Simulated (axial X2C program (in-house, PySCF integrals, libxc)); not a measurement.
# DsF⁺: from the state search to constants

What are the state, bond length, wavenumber and bond energy of DsF⁺, and what does spin–orbit coupling change?

The runs use an in-house X2C program for linear molecules on PySCF integrals; all-electron X2C, Ds dyall-v2z, F dyall-v2z.

All values are calculated.

### Step 1. Input

File task.json:

```json
{"zs": [110, 9], "q": 1, "bas": ["dyall-v2z", "dyall-v2z"], "levels": ["PBE0", "HF", "LDA", "BHandHLYP"], "cc": false, "r0": 1.92, "npts": 10, "nst": 2, "ntry": 6}
```

Keys: zs atomic numbers; q charge; bas basis sets; levels methods (HF also brings MP2); cc coupled cluster on or off; r0 starting distance in Å; npts points asked for on the curve; nst determinants followed; ntry starts of the search.

Run with:

```
> python so2c_b.py task.json out
```

Spin-free means the one-electron spin-free X2C Hamiltonian; two-component (2c) means X2C with spin–orbit coupling and atomic mean-field two-electron Coulomb and Gaunt terms. Basis: Ds dyall-v2z contracted to [12s14p11d8f], F dyall-v2z contracted to [5s4p1d]; Gaussian nuclei, density fitting. Masses: Ds 281.000 u, F 18.998 u.

Notation: σ, π±, δ± give the projection m of an orbital's angular momentum (0, ±1, ±2), α and β its spin, Λ and M_S the sums; ω is the projection of a spinor's total angular momentum and Ω the sum. Logs are in hartree.

The results follow Hamiltonian by Hamiltonian and level by level.

### Step 2. Which state to follow

PBE0 moves the distance from 1.920 Å to 1.847 Å and compares determinants there.

Spin-free determinants:

| ΔE (eV) | state | open shells |
| --- | --- | --- |
| 0.00 | M_S = 1, Λ = 3 | beyond closed shells: π+α, π+β, π-α, δ+α, δ+β, δ-α |
| 0.12 | M_S = 1, Λ = 1 | beyond closed shells: π+α, π-α, π-β, δ+α, δ+β, δ-α |
| 0.21 | M_S = 1, Λ = 0 | beyond closed shells: π+α, π-α |
| 0.41 | M_S = 0, Λ = 3 | beyond closed shells: π+α, π+β, π-β, δ+α, δ+β, δ-α |
| 0.41 | M_S = 0, Λ = 1 | beyond closed shells: π+β, π-α, π-β, δ+α, δ+β, δ-α |
| 0.51 | M_S = 1, Λ = 0 | beyond closed shells: δ+α, δ-α |
| 0.66 | M_S = 2, Λ = 2 | beyond closed shells: σα, π+α, π-α, δ+α, δ+β, δ-α |

Two-component determinants:

| ΔE (eV) | state | open shells |
| --- | --- | --- |
| 0.00 | Ω = 4 | excess of +ω over −ω: ω = 3/2, ω = 5/2 |
| 0.30 | Ω = 1 | excess of +ω over −ω: ω = -3/2, ω = 5/2 |
| 0.63 | Ω = 0 | closed shell |
| 1.23 | Ω = 0 | closed shell |
| 1.28 | Ω = 1 | excess of +ω over −ω: ω = -1/2, ω = 3/2 |
| 1.28 | Ω = 3 | excess of +ω over −ω: ω = 1/2, ω = 5/2 |
| 1.39 | Ω = 2 | excess of +ω over −ω: ω = -1/2, ω = 5/2 |

### Step 3. PBE0, spin-free

State followed: M_S = 1, Λ = 3 (beyond closed shells: π+α, π+β, π-α, δ+α, δ+β, δ-α). The scan is laid around 1.847 Å, a first estimate of the minimum, and this SCF restarts from the orbitals of the search.

Output at 1.847 Å:

```text
spin-free X2C-1e  PBE0
basis functions 187  fitting functions 1048  grid points 5077
iter        total energy     max residual
   1     -44876.936349907     1.39e-05
   2     -44876.936349907     2.16e-05
   3     -44876.936349911     1.04e-05
   4     -44876.936349912     5.61e-06
converged
one-electron -60929.53123184  Coulomb 16470.08415657  exact exchange -171.74986059  xc functional -529.38069116  nuclear repulsion 283.64127710
```

Along the bond, energies from the lowest point:

| R (Å) | E (eV) | μ (D) | HOMO (eV) | LUMO (eV) | iterations |
| --- | --- | --- | --- | --- | --- |
| 1.607 | 1.6141 | -0.86 | -15.44 | -13.19 | 10 |
| 1.681 | 0.6109 | -1.13 | -15.79 | -13.21 | 10 |
| 1.736 | 0.2099 | -1.31 | -16.01 | -13.23 | 11 |
| 1.792 | 0.0254 | -1.47 | -16.20 | -13.25 | 11 |
| 1.847 | 0.0000 | -1.60 | -16.36 | -13.36 | 4 |
| 1.912 | 0.1136 | -1.74 | -16.53 | -13.52 | 12 |
| 1.976 | 0.3321 | -1.86 | -16.66 | -13.65 | 12 |
| 2.059 | 0.7041 | -1.96 | -16.78 | -13.77 | 14 |
| 2.161 | 1.2069 | -1.91 | -16.78 | -13.88 | 15 |
| 2.309 | 1.7799 | -1.36 | -16.79 | -13.83 | 15 |

Dipoles are positive if F is the positive end and refer to the centre of mass.

Outer orbitals at the reference distance:

```
symmetry  occupied  ε (eV)             atomic character
      σα       yes  -23.05   68% F p, 20% Ds d, 6% Ds s
      σβ       yes  -22.89   72% F p, 17% Ds d, 6% Ds s
     π+α       yes  -21.71            69% F p, 29% Ds d
     π-α       yes  -21.71            69% F p, 29% Ds d
     π+β       yes  -21.15   74% F p, 22% Ds d, 2% Ds f
     π-β       yes  -20.45   77% F p, 19% Ds d, 2% Ds f
      σα       yes  -18.00           64% Ds s, 33% Ds d
     δ+α       yes  -17.85                    100% Ds d
     δ-α       yes  -17.85                    100% Ds d
     π-α       yes  -17.48            71% Ds d, 26% F p
     π+α       yes  -17.48            71% Ds d, 26% F p
      σβ       yes  -16.91           64% Ds s, 33% Ds d
     δ+β       yes  -16.71                    100% Ds d
     π+β       yes  -16.36            78% Ds d, 20% F p
     π-β        no  -13.36            81% Ds d, 17% F p
     δ-β        no  -13.26                    100% Ds d
      σα        no  -12.42  39% Ds d, 22% F p, 19% Ds s
      σβ        no  -11.82  42% Ds d, 20% Ds s, 19% F p
```

PBE0 fields in the half plane through the axis: z from -2.4 to 4.2 Å across, distance from the axis 0.15 to 2.25 Å upwards; Ds lies at z = 0 and F at z = 1.847 Å; the ELF is damped to zero where the density is low.

log10 density (e/bohr³). Ten even steps from '0' (-7.12 ) to '9' (2.12 ):
```
22333444444433332221100
23344444444444333322110
33344555555544444332210
33445556665555554433221
33445666666655555543321
33455667776666666544321
33455678887667776654322
33455678987677877654332
```

ELF. Ten even steps from ' ' (0.00 ) to '@' (0.88 ):
```
              ....                            
        ....::::::::..                        
      ..::--======--::..                      
      ..--==++++++====::    ..::..            
      ..--++++++++++==::..::++**==::          
        ::==++++++++++::::**@@@@##==..        
          --**++++++++::++@@@@@@%%++..        
          ::****##**++::####::**@@**::        
```

Re = 1.829 Å, ωe = 795 cm⁻¹, ωexe = 3.3 cm⁻¹, Be = 0.2831 cm⁻¹, De = 2.21 eV, μ = -1.56 D.

### Step 4. HF, spin-free

Output at 1.847 Å:

```text
spin-free X2C-1e  HF
basis functions 187  fitting functions 1048  grid points 5077
iter        total energy     max residual
   1     -44862.805240508     2.99e+00
   2     -44862.863559597     1.68e-02
   3     -44862.865983692     2.25e-02
   4     -44862.867639928     4.86e-03
   5     -44862.868121526     5.16e-03
   6     -44862.868370758     4.37e-03
   7     -44862.868611429     1.49e-03
   8     -44862.868705368     9.89e-04
   9     -44862.868743188     7.14e-04
  10     -44862.868777200     3.86e-04
  11     -44862.868786405     1.22e-04
  12     -44862.868787626     9.88e-05
  13     -44862.868788057     6.88e-05
  14     -44862.868788342     3.82e-05
  15     -44862.868788510     1.36e-05
  16     -44862.868788533     7.86e-06
  17     -44862.868788537     3.06e-06
  18     -44862.868788538     6.96e-07
converged
one-electron -60928.36375119  Coulomb 16469.02477783  exact exchange -687.17109228  xc functional 0.00000000  nuclear repulsion 283.64127710
```

No constants are quoted: the points don't follow one smooth fit.

### Step 5. LDA, spin-free

The SCF at the reference distance of 1.847 Å:

```text
spin-free X2C-1e  LDA
basis functions 187  fitting functions 1048  grid points 5077
iter        total energy     max residual
   1     -44852.240524569     5.82e+00
   2     -44852.256318455     8.46e-02
   3     -44852.090654520     1.62e-01
   4     -44852.273017189     8.68e-03
   5     -44852.273573670     3.11e-03
   6     -44852.273662890     3.26e-03
   7     -44852.273711165     2.11e-04
   8     -44852.273711401     1.43e-04
   9     -44852.273711557     4.44e-05
  10     -44852.273711567     7.24e-06
  11     -44852.273711567     3.58e-07
converged
one-electron -60926.86001056  Coulomb 16467.08738696  exact exchange 0.00000000  xc functional -676.14236507  nuclear repulsion 283.64127710
```

Re = 1.826 Å, ωe = 795 cm⁻¹, ωexe = 3.4 cm⁻¹, Be = 0.2842 cm⁻¹, De = 4.00 eV, μ = -1.02 D.

### Step 6. BHandHLYP, spin-free

The SCF at the reference distance of 1.847 Å:

```text
spin-free X2C-1e  BHandHLYP
basis functions 187  fitting functions 1048  grid points 5077
iter        total energy     max residual
   1     -44875.135361272     9.29e-01
   2     -44875.139956837     1.26e-02
   3     -44875.136163213     3.33e-02
   4     -44875.141679362     1.68e-03
   5     -44875.141707182     8.70e-04
   6     -44875.141726907     7.77e-04
   7     -44875.141737405     3.24e-04
   8     -44875.141740153     9.95e-05
   9     -44875.141740424     5.69e-05
  10     -44875.141740530     2.68e-05
  11     -44875.141740568     7.70e-06
  12     -44875.141740571     1.97e-06
  13     -44875.141740571     1.06e-06
converged
one-electron -60928.93682991  Coulomb 16469.52471953  exact exchange -343.53387233  xc functional -355.83703497  nuclear repulsion 283.64127710
```

No constants are quoted: the dipole of the solution doesn't run smoothly along the scan, a sign that its character may change, so the fit is set aside.

### Step 7. Correlated methods, spin-free

Correlated methods: 16 electrons correlated (frozen shells, counted by type: Ds 6 s, 5 p, 3 d, 2 f; F 1 s), 152 virtual spinors in MP2.

MP2: No constants are quoted: the reference is strongly spin-contaminated.

### Step 8. A higher determinant, spin-free

State: M_S = 1, Λ = 1 (beyond closed shells: π+α, π-α, π-β, δ+α, δ+β, δ-α).

Output at the reference distance:

```text
spin-free X2C-1e  PBE0
basis functions 187  fitting functions 1048  grid points 5077
iter        total energy     max residual
   1     -44876.932099161     1.05e-05
   2     -44876.932099163     1.36e-05
   3     -44876.932099165     8.78e-06
   4     -44876.932099166     6.14e-06
converged
one-electron -60929.55480191  Coulomb 16470.10637417  exact exchange -171.74507157  xc functional -529.37987696  nuclear repulsion 283.64127710
```

| R (Å) | E above the lowest PBE0 point (eV) |
| --- | --- |
| 1.607 | 1.724 |
| 1.681 | 0.722 |
| 1.736 | 0.323 |
| 1.792 | 0.139 |
| 1.847 | 0.116 |
| 1.912 | 0.231 |
| 1.976 | 0.452 |
| 2.059 | 0.827 |
| 2.161 | 1.335 |

Re = 1.829 Å, ωe = 797 cm⁻¹, ωexe = 3.28 cm⁻¹, Be = 0.2833 cm⁻¹, μ = -1.54 D. Te = 0.12 eV. As a difference of two determinants it need not be a gap between pure terms.

### Step 9. The spin-free curves together

Energy (eV) of the followed determinant, spin-free, from each level's lowest point:

| R (Å) | PBE0 | HF | MP2 (spin-contaminated) | LDA | BHandHLYP (dipole not smooth) |
| --- | --- | --- | --- | --- | --- |
| 1.607 | 1.614 | 1.598 | 1.625 | 1.545 | 1.602 |
| 1.681 | 0.611 | 0.597 | 0.608 | 0.574 | 0.598 |
| 1.736 | 0.210 | 0.201 | 0.201 | 0.189 | 0.200 |
| 1.792 | 0.025 | 0.023 | 0.014 | 0.017 | 0.020 |
| 1.847 | 0.000 | 0.000 | 0.000 | 0.000 | 0.000 |
| 1.912 | 0.114 | 0.093 | 0.235 | 0.120 | 0.119 |
| 1.976 | 0.332 | 0.185 | 0.854 | 0.343 | 0.339 |
| 2.059 | 0.704 | 0.207 | 1.438 | 0.722 | 0.693 |
| 2.161 | 1.207 | 0.170 | 1.799 | 1.255 | 1.069 |
| 2.309 | 1.780 | 0.082 | 2.019 | 2.040 | 1.382 |

### Step 10. PBE0, 2c

State followed: Ω = 4 (excess of +ω over −ω: ω = 3/2, ω = 5/2). The scan is laid around 1.847 Å, a first estimate of the minimum, and this SCF restarts from the orbitals of the search.

The SCF at the reference distance of 1.847 Å:

```text
two-component X2C + atomic mean field  PBE0
basis functions 187  fitting functions 1048  grid points 5077
iter        total energy     max residual
   1     -45069.871642322     4.57e-06
   2     -45069.871642322     8.57e-06
converged
one-electron -61087.44488994  Coulomb 16496.98277091  exact exchange -172.42350615  xc functional -532.24199579  nuclear repulsion 283.64127710  atomic mean-field constant -58.38529845
```

Along the bond, energies from the lowest point:

| R (Å) | E (eV) | μ (D) | HOMO (eV) | LUMO (eV) | iterations |
| --- | --- | --- | --- | --- | --- |
| 1.607 | 1.7045 | -0.47 | -15.73 | -12.48 | 12 |
| 1.681 | 0.6878 | -0.79 | -16.04 | -12.54 | 12 |
| 1.736 | 0.2669 | -0.99 | -16.25 | -12.60 | 12 |
| 1.792 | 0.0562 | -1.18 | -16.43 | -12.66 | 12 |
| 1.847 | 0.0000 | -1.35 | -16.59 | -12.72 | 2 |
| 1.912 | 0.0732 | -1.53 | -16.76 | -12.88 | 12 |
| 1.976 | 0.2482 | -1.69 | -16.92 | -13.01 | 13 |
| 2.059 | 0.5625 | -1.86 | -17.09 | -13.18 | 13 |
| 2.161 | 1.0051 | -2.01 | -17.20 | -13.48 | 14 |
| 2.309 | 1.6053 | -2.02 | -17.25 | -13.60 | 16 |

Dipoles are positive if F is the positive end and refer to the centre of mass.

Outer spinors at the reference distance:

```csv
ω,occupied,ε (eV),atomic character,λ mixture
1/2,yes,-23.41,"63% F p, 26% Ds d, 6% Ds s","92% σ, 8% π"
-1/2,yes,-23.01,"61% F p, 29% Ds d, 4% F s","81% σ, 19% π"
-1/2,yes,-21.72,"65% F p, 30% Ds d, 2% Ds s","81% π, 19% σ"
3/2,yes,-21.67,"65% F p, 33% Ds d","98% π, 2% δ"
1/2,yes,-21.03,"67% F p, 27% Ds d, 3% Ds s","90% π, 10% σ"
-3/2,yes,-20.65,"57% F p, 41% Ds d","82% π, 18% δ"
-3/2,yes,-19.33,"75% Ds d, 24% F p","74% δ, 26% π"
3/2,yes,-18.71,"84% Ds d, 15% F p","69% δ, 31% π"
1/2,yes,-18.62,"42% Ds s, 41% Ds d, 16% F p","78% σ, 22% π"
-1/2,yes,-18.48,"53% Ds d, 35% F p, 8% Ds s","77% π, 23% σ"
5/2,yes,-17.16,100% Ds d,100% δ
-1/2,yes,-16.88,"59% Ds s, 33% Ds d, 5% F p","82% σ, 18% π"
1/2,yes,-16.87,"44% Ds d, 28% Ds s, 20% F p","61% π, 39% σ"
3/2,yes,-16.59,"84% Ds d, 15% F p","71% π, 29% δ"
-5/2,no,-12.72,100% Ds d,100% δ
-3/2,no,-12.71,"84% Ds d, 14% F p","92% π, 8% δ"
1/2,no,-12.18,"52% Ds d, 19% F p, 18% Ds p","77% σ, 23% π"
-1/2,no,-11.63,"43% Ds d, 23% Ds p, 17% F p","88% σ, 12% π"
```

PBE0 fields in the half plane through the axis: z from -2.4 to 4.2 Å across, distance from the axis 0.15 to 2.25 Å upwards; Ds lies at z = 0 and F at z = 1.847 Å; the ELF is damped to zero where the density is low.

log10 density (e/bohr³). Ten even steps from ' ' (-7.11 ) to '@' (2.12 ):
```
::::------==============--------::::::....    
::----======================--------::::....  
------====++++++++++++++==========----::::..  
----====++++++******++++++++++++======--::::..
--====++++**************++++++++++++==----::..
--====++++****######**************++====--::..
--====++****##%%%%%%##****######****++==----::
--====++****##%%@@%%##**####%%####**++==----::
```

ELF. Ten even steps from '0' (0.00 ) to '9' (0.88 ):
```
00000011100000000000000
00001223221000000000000
00012444432100000000000
00023555544200121000000
00023565554212554200000
00013455555226987410000
00001355555259998520000
00000256765278269620000
```

Re = 1.844 Å, ωe = 750 cm⁻¹, ωexe = 3.64 cm⁻¹, Be = 0.2786 cm⁻¹, De = 2.48 eV, μ = -1.34 D.

### Step 11. HF, 2c

Output at 1.847 Å:

```text
two-component X2C + atomic mean field  HF
basis functions 187  fitting functions 1048  grid points 5077
iter        total energy     max residual
   1     -45054.900164982     3.08e+00
   2     -45054.960725565     2.47e-02
   3     -45054.963332359     1.86e-02
   4     -45054.964979741     4.32e-03
   5     -45054.965621108     3.14e-03
   6     -45054.966056679     3.15e-03
   7     -45054.966720899     3.05e-03
   8     -45054.967351927     2.80e-03
   9     -45054.967968183     2.40e-03
  10     -45054.968833667     1.34e-03
  11     -45054.968972768     9.75e-04
  12     -45054.969066375     3.86e-04
  13     -45054.969073966     3.00e-04
  14     -45054.969079315     9.53e-05
  15     -45054.969080173     8.51e-05
  16     -45054.969080519     2.95e-05
  17     -45054.969080701     2.21e-05
  18     -45054.969080736     1.27e-05
  19     -45054.969080752     6.99e-06
  20     -45054.969080755     3.93e-06
  21     -45054.969080756     2.99e-06
converged
one-electron -61084.31014812  Coulomb 16493.94131245  exact exchange -689.85622374  xc functional 0.00000000  nuclear repulsion 283.64127710  atomic mean-field constant -58.38529845
```

No constants are quoted: the dipole of the solution doesn't run smoothly along the scan, a sign that its character may change, so the fit is set aside.

### Step 12. LDA, 2c

The SCF at the reference distance of 1.847 Å:

```text
two-component X2C + atomic mean field  LDA
basis functions 187  fitting functions 1048  grid points 5077
iter        total energy     max residual
   1     -45045.397887435     5.73e+00
   2     -45045.412761057     8.35e-02
   3     -45045.250694503     1.47e-01
   4     -45045.429920526     8.65e-03
   5     -45045.430247177     3.33e-03
   6     -45045.430305218     3.03e-03
   7     -45045.430354091     5.31e-04
   8     -45045.430355637     2.77e-04
   9     -45045.430356252     2.56e-05
  10     -45045.430356258     9.90e-06
  11     -45045.430356259     2.45e-06
converged
one-electron -61085.03867845  Coulomb 16494.25788033  exact exchange 0.00000000  xc functional -679.90553679  nuclear repulsion 283.64127710  atomic mean-field constant -58.38529845
```

Re = 1.843 Å, ωe = 739 cm⁻¹, ωexe = 3.8 cm⁻¹, Be = 0.2788 cm⁻¹, De = 4.09 eV, μ = -0.85 D.

### Step 13. BHandHLYP, 2c

Output at 1.847 Å:

```text
two-component X2C + atomic mean field  BHandHLYP
basis functions 187  fitting functions 1048  grid points 5077
iter        total energy     max residual
   1     -45067.832943471     9.55e-01
   2     -45067.837833385     1.28e-02
   3     -45067.834227809     3.02e-02
   4     -45067.839521393     1.14e-03
   5     -45067.839539125     6.15e-04
   6     -45067.839548882     4.26e-04
   7     -45067.839553075     1.57e-04
   8     -45067.839554257     5.21e-05
   9     -45067.839554557     4.59e-05
  10     -45067.839554734     3.42e-05
  11     -45067.839554876     1.98e-05
  12     -45067.839554919     9.70e-06
  13     -45067.839554927     4.17e-06
  14     -45067.839554928     1.31e-06
converged
one-electron -61086.59000129  Coulomb 16496.15375404  exact exchange -344.87704780  xc functional -357.78223853  nuclear repulsion 283.64127710  atomic mean-field constant -58.38529845
```

Re = 1.840 Å, ωe = 766 cm⁻¹, Be = 0.2799 cm⁻¹, De = 1.69 eV, μ = -1.76 D.

### Step 14. MP2, 2c

Correlated methods: 16 electrons correlated (frozen shells, counted by type: Ds 6 s, 5 p, 3 d, 2 f; F 1 s), 152 virtual spinors in MP2.

MP2: No constants are quoted: the dipole of the HF reference doesn't run smoothly along the scan, a sign that its character may change, so the fit is set aside.

### Step 15. A higher determinant, 2c

State: Ω = 1 (excess of +ω over −ω: ω = -3/2, ω = 5/2).

Output at the reference distance:

```text
two-component X2C + atomic mean field  PBE0
basis functions 187  fitting functions 1048  grid points 5077
iter        total energy     max residual
   1     -45069.860660633     2.05e-05
   2     -45069.860660661     1.84e-05
   3     -45069.860660667     1.57e-05
   4     -45069.860660673     8.40e-06
   5     -45069.860660675     4.79e-06
converged
one-electron -61087.48328269  Coulomb 16497.01752303  exact exchange -172.41655453  xc functional -532.23432514  nuclear repulsion 283.64127710  atomic mean-field constant -58.38529845
```

| R (Å) | E above the lowest PBE0 point (eV) |
| --- | --- |
| 1.607 | 2.028 |
| 1.681 | 1.002 |
| 1.736 | 0.575 |
| 1.792 | 0.359 |
| 1.847 | 0.299 |
| 1.912 | 0.369 |
| 1.976 | 0.543 |
| 2.059 | 0.860 |
| 2.161 | 1.308 |

Re = 1.846 Å, ωe = 750 cm⁻¹, ωexe = 3.43 cm⁻¹, Be = 0.278 cm⁻¹, μ = -1.33 D. Te = 0.30 eV. As a difference of two determinants it need not be a gap between pure terms.

### Step 16. The 2c curves together

Energy (eV) of the followed determinant, 2c, from each level's lowest point:

| R (Å) | PBE0 | HF (dipole not smooth) | MP2 (HF's dipole not smooth) | LDA | BHandHLYP |
| --- | --- | --- | --- | --- | --- |
| 1.607 | 1.704 | 1.728 | 1.630 | 1.657 | 1.686 |
| 1.681 | 0.688 | 0.704 | 0.627 | 0.666 | 0.669 |
| 1.736 | 0.267 | 0.279 | 0.222 | 0.257 | 0.251 |
| 1.792 | 0.056 | 0.063 | 0.031 | 0.053 | 0.047 |
| 1.847 | 0.000 | 0.000 | 0.000 | 0.000 | 0.000 |
| 1.912 | 0.073 | 0.059 | 0.112 | 0.072 | 0.086 |
| 1.976 | 0.248 | 0.206 | 0.349 | 0.243 | 0.276 |
| 2.059 | 0.562 | 0.433 | 0.818 | 0.548 | 0.606 |
| 2.161 | 1.005 | 0.602 | 1.504 | 0.982 | 1.013 |
| 2.309 | 1.605 | 0.602 | 1.962 | 1.620 | 1.398 |

The whole job took 2.5 min on 1 thread of Arm Neoverse V2, shared host; peak memory 0.37 GiB.

### Step 17. What came out

Lowest determinant that the search found at its distance, spin-free: M_S = 1, Λ = 3 (beyond closed shells: π+α, π+β, π-α, δ+α, δ+β, δ-α).

Lowest determinant that the search found at its distance, 2c: Ω = 4 (excess of +ω over −ω: ω = 3/2, ω = 5/2).

```tsv
Hamiltonian	level	Re (Å)	ωe (cm⁻¹)	De (eV)	μ (D)
spin-free	PBE0	1.829	795	2.21	-1.56
spin-free	LDA	1.826	795	4.00	-1.02
2c	PBE0	1.844	750	2.48	-1.34
2c	LDA	1.843	739	4.09	-0.85
2c	BHandHLYP	1.840	766	1.69	-1.76
```

Dipoles are positive if F is the positive end and refer to the centre of mass. No constants: spin-free HF (the points don't follow one smooth fit); spin-free MP2 (the reference is strongly spin-contaminated); spin-free BHandHLYP (the dipole of the solution doesn't run smoothly along the scan, a sign that its character may change, so the fit is set aside); 2c HF (the dipole of the solution doesn't run smoothly along the scan, a sign that its character may change, so the fit is set aside); 2c MP2 (the dipole of the HF reference doesn't run smoothly along the scan, a sign that its character may change, so the fit is set aside).

Time per point (s) on 1 thread of Arm Neoverse V2, shared host (2c runs); the times are rough: PBE0 0.94, LDA 0.23, BHandHLYP 1.2.

At PBE0, going from spin-free to two-component changes Re by +15 mÅ, ωe by -5.7 %, so spin–orbit coupling matters for this bond. It costs about 1.6 times the time. De moves by +0.27 eV; both De rest on single-determinant atoms, which can miss part of an open shell's spin–orbit lowering.

De refers to Ds+ + F, each in the lowest determinant found, which need not be this curve's own limit. The state is a single determinant with fixed occupations, the lowest that a limited PBE0 search found. De is counted from the lowest determinant-based energies of the atoms at the same level, without counterpoise correction. Density functionals use the spin component along the axis (collinear). With several unpaired electrons one determinant need not be a pure state. At some level an empty orbital lies below a filled one. The spin-free determinant is spin-contaminated at some levels.
